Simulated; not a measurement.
Runs of the program on WAu. It takes space group F-43m (No. 216, cubic). Conventional cell: a = 5.496 Å, b = 5.496 Å, c = 5.496 Å, α = 90.00°, β = 90.00°, γ = 90.00°. W (site symmetry -43m) has 4 Au at 2.38 Å as nearest neighbours. Around Au (site symmetry -43m) lie 4 W at 2.38 Å. The cell was built by a generator and needn't be a form met in nature.

| level | gap on the mesh (eV) | pressure (GPa) | relaxed volume (Å³/atom) |
| --- | --- | --- | --- |
| revPBE+D3(BJ) | none | 0.0 | (b) |
| revPBE+D4 | none | 0.0 | 23.89 |
| BLYP+D3(BJ) | none | 0.0 | 24.06 |
| RPBE+D3(BJ) | none | 0.0 | 21.35 |
| RPBE+D4 | none | 0.0 | (a) |

Alike in all rows: task relaxation of cell and atoms; potentials or basis built-in PAW; no spin polarisation; cell relaxed; k mesh 8 × 8 × 8; cutoff (eV) 420; smearing fermi-dirac 0.05 eV.

Q: Fill in the values left out.

A: (a) 23.76; (b) 23.68.

Caveats: the plane-wave basis is chosen anew once the cell has moved, so the energies of steps on either side of that aren't comparable; pairwise dispersion overbinds metals, which lowers pressure and volume; the PAW data sets come from PBE, with cores solved anew for the run's functional, which leaves a small shift of forces and pressure; the volume moved by over 15 % (some runs).

A k mesh can miss the band edges, and the runs leave out spin-orbit coupling on Au, W.

A gap of «none» marks a metal or a gap under the smearing width.

Runs at the PBE level aren't shown here.

Wall time of the runs with 2 atoms in the input: BLYP+D3(BJ) cell relaxation, 8 s; revPBE+D3(BJ) cell relaxation, 8.5 s; RPBE+D3(BJ) cell relaxation, 8.7 s; revPBE+D4 cell relaxation, 8.8 s; RPBE+D4 cell relaxation, 9.2 s. They ran on 2 threads of Arm Neoverse V1. The times give a sense of scale, and aren't a controlled comparison. The hosts were shared, so the times are rough. The program was a development build.
